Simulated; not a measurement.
# NdAs: from a guess to a relaxed structure, part 3 of 3

Where does this trial cell of NdAs go when cell and atoms are let free?

DFT PBE, scalar-relativistic, plane waves, PAW; 4f electrons in the core of a trivalent norm-conserving potential.

## (4) Relaxation on the finer mesh

The end of the coarse run is made exact in the group found at a tolerance of 0.06 Å and reduced to its primitive cell.

input.yaml reads:

```yaml
crystal:
  lattice:
    - [3.4276528859, 0.0, 0.0]
    - [-1.713826443, 2.9684344746, 0.0]
    - [0.0, 0.0, 5.8542342346]
  atoms:
    - { symbol: Nd, position: [0.0, 0.0, 0.5] }
    - { symbol: As, position: [0.0, 0.0, 0.0] }
basis:
  ecutwfc: 660
kpoints:
  mp_grid: { grid: [18, 18, 10] }
hamiltonian:
  xc: pbe
  pseudopotentials:
    kind: paw
    paw: { Nd: "pseudopotentials/pbe/nc/lanthanide_3plus/Nd.nc.paw" }
scf:
  occupations: { method: gaussian, width: 0.1 }
output:
  forces: true
  stress: true
  eigenvalues: true
relax:
  adjacent_minimum: "off"
  f_tol: 0.01
  max_steps: 80
  cell: { stress_tol: 0.05 }
```

Run with:

```
$ dft run input.yaml --threads 1 --pin off --max-ram 2560MiB --backend cpu --events-out ev --progress --plain --runs-dir out
```

Standard output (excerpt; [...] marks lines left out):

```text
Warning: RAYON_NUM_THREADS=1 ignored (pool sized by the plan → 1); use --threads N
Nd: read from a norm-conserving record beside PAW files; such a site has no one-centre terms, and under a hybrid no exact exchange with its core (scaled_semilocal), whatever hamiltonian.pseudopotentials.frozen_core_exchange says
[...]
Pseudopotentials: kind: paw
Pseudopotential: Nd, nc, valence charge 11, recommended cutoff 653.07327 eV (normal), <dir>
[...]
--- Relaxed structure (3 steps of the walk, 3 accepted, 1 SCFs on fresh bases) ---
  F+E_penalty+E_count = -5895.84078257 eV   max|allowed force component| = 2.054e-33 eV/Å   (the final SCF, on the basis selected at the relaxed cell)
  cell:  # Å, volume = 58.6803 Å³
    - [3.3949874336375205, 2.8592449558047817e-11, 0.0]
    - [-1.697493716843522, 2.9401453630447323, 0.0]
    - [0.0, 0.0, 5.878755642132624]
  atoms:
    - { symbol: Nd, position: [3.3791836111219154e-37, 6.758367222145245e-37, 0.5] }
    - { symbol: As, position: [-3.3791836111219154e-37, -6.758367222145245e-37, 0.0] }
```

Wall time 100 s (1 thread of Arm Neoverse V1, shared host); peak memory 0.62 GiB.

The steps of the relaxation:

| step | E - E(step 1) (eV/cell) | largest force component (eV/Å) | pressure (GPa) | volume (Å³) |
| --- | --- | --- | --- | --- |
| 1 | 0.0000 | 0.0000 | -0.14 | 59.57 |
| 2 | -0.0024 | 0.0000 | -0.28 | 59.18 |
| 3 | -0.0028 | 0.0000 | 0.03 | 58.68 |
| 4 | -0.0027 | 0.0000 | 0.03 | 58.68 |

Step 1 is the start. Step 4 repeats the geometry before it on a plane-wave basis chosen anew for that cell, so its energy need not be comparable with the rows above.

|  | before | after | change |
| --- | --- | --- | --- |
| a (Å) | 3.428 | 3.395 | -1.0 % |
| b (Å) | 3.428 | 3.395 | -1.0 % |
| c (Å) | 5.854 | 5.879 | +0.4 % |
| volume (Å³/atom) | 29.78 | 29.34 | -1.5 % |
| shortest distance (Å) | 2.927 | 2.939 | +0.4 % |
| space group (0.01 Å) | P6/mmm | P6/mmm | same |

The run keeps the 24 symmetry operations of the start, so it could not have lowered the symmetry.

## (5) Changing settings: scf.algorithm direct_min, ecutwfc left out

input.yaml reads:

```yaml
crystal:
  lattice:
    - [3.3949874336, 0.0, 0.0]
    - [-1.6974937168, 2.940145363, 0.0]
    - [0.0, 0.0, 5.8787556421]
  atoms:
    - { symbol: Nd, position: [0.0, 0.0, 0.5] }
    - { symbol: As, position: [0.0, 0.0, 0.0] }
kpoints:
  mp_grid: { grid: [18, 18, 10] }
hamiltonian:
  xc: pbe
  pseudopotentials:
    kind: paw
    paw: { Nd: "pseudopotentials/pbe/nc/lanthanide_3plus/Nd.nc.paw" }
scf:
  occupations: { method: gaussian, width: 0.1 }
  algorithm: direct_min
output:
  forces: true
  eigenvalues: true
  stress: true
```

Run with:

```
$ dft run input.yaml --threads 1 --pin off --max-ram 2560MiB --backend cpu --events-out ev --progress --plain --runs-dir out
```

Standard output (excerpt; [...] marks lines left out):

```text
Warning: RAYON_NUM_THREADS=1 ignored (pool sized by the plan → 1); use --threads N
Nd: read from a norm-conserving record beside PAW files; such a site has no one-centre terms, and under a hybrid no exact exchange with its core (scaled_semilocal), whatever hamiltonian.pseudopotentials.frozen_core_exchange says
[...]
[... 2 set-up lines as earlier in the session ...]
[...]
  atom   2  As     0.00000000     0.00000000     0.00000000
[...]
--- Stress (GPa, compression-positive) ---
        0.035819       0.000000       0.000000
        0.000000       0.035819      -0.000000
        0.000000      -0.000000       0.019299
  P = ⅓ Tr σ = 0.0303 GPa (0.303 kbar)
--- Band table (eV; the first three rows and the last of 222) ---
  k-point 0: bands = ["-28.1097", "-25.8461", "-25.8461", "-25.6826", "-25.6826", "-25.6415", "-9.2985", "-8.4825", "-8.4825", "-1.6327", "7.5345", "7.6677", "11.7063", "11.7063", "12.6526", "12.7529", "12.7529"]
[...]
```

Wall time 1.8 min (1 thread of Arm Neoverse V1, shared host); peak memory 0.97 GiB.

| run | ending | energy change | pressure (GPa) | gap (eV) | force (eV/Å) | cycles | time |
| --- | --- | --- | --- | --- | --- | --- | --- |
| step 4 | converged | 0 | 0.0 | 0.00 | 0.00 | - | 100 s |
| variant | converged | 0.0 meV/atom | 0.0 | 0.00 | 0.00 | 7 | 1.8 min |

Changing the solver and cutoff hardly moves the energy: 0.0 meV/atom.

## (6) Outcome

This closing draws on all 3 parts. Changes of volume or cell count from the first structure of part 1.

| quantity | value |
| --- | --- |
| symmetry at the end (tolerance 0.05 Å) | space group P6/mmm (No. 191) |
| conventional cell | a = 3.395 Å, b = 3.395 Å, c = 5.879 Å, α = 90.00°, β = 90.00°, γ = 120.00° |
| volume | 29.34 Å³/atom |
| energy over the elements | +0.14 eV/atom |
| gap on the mesh | none (metal) |

**Reading.** The space group P6/mmm (No. 191) is kept, and the volume per atom shrinks by 27.8 % from the first guess. The formation energy is positive, so the separate elements lie lower. No finished test with a distortion of lower symmetry is shown, so the end may be a saddle point. The runs treat Nd without spin-orbit coupling. The lanthanide's 4f electrons sit in the core of its potential, so it is trivalent by construction and shows no f bands or moments.

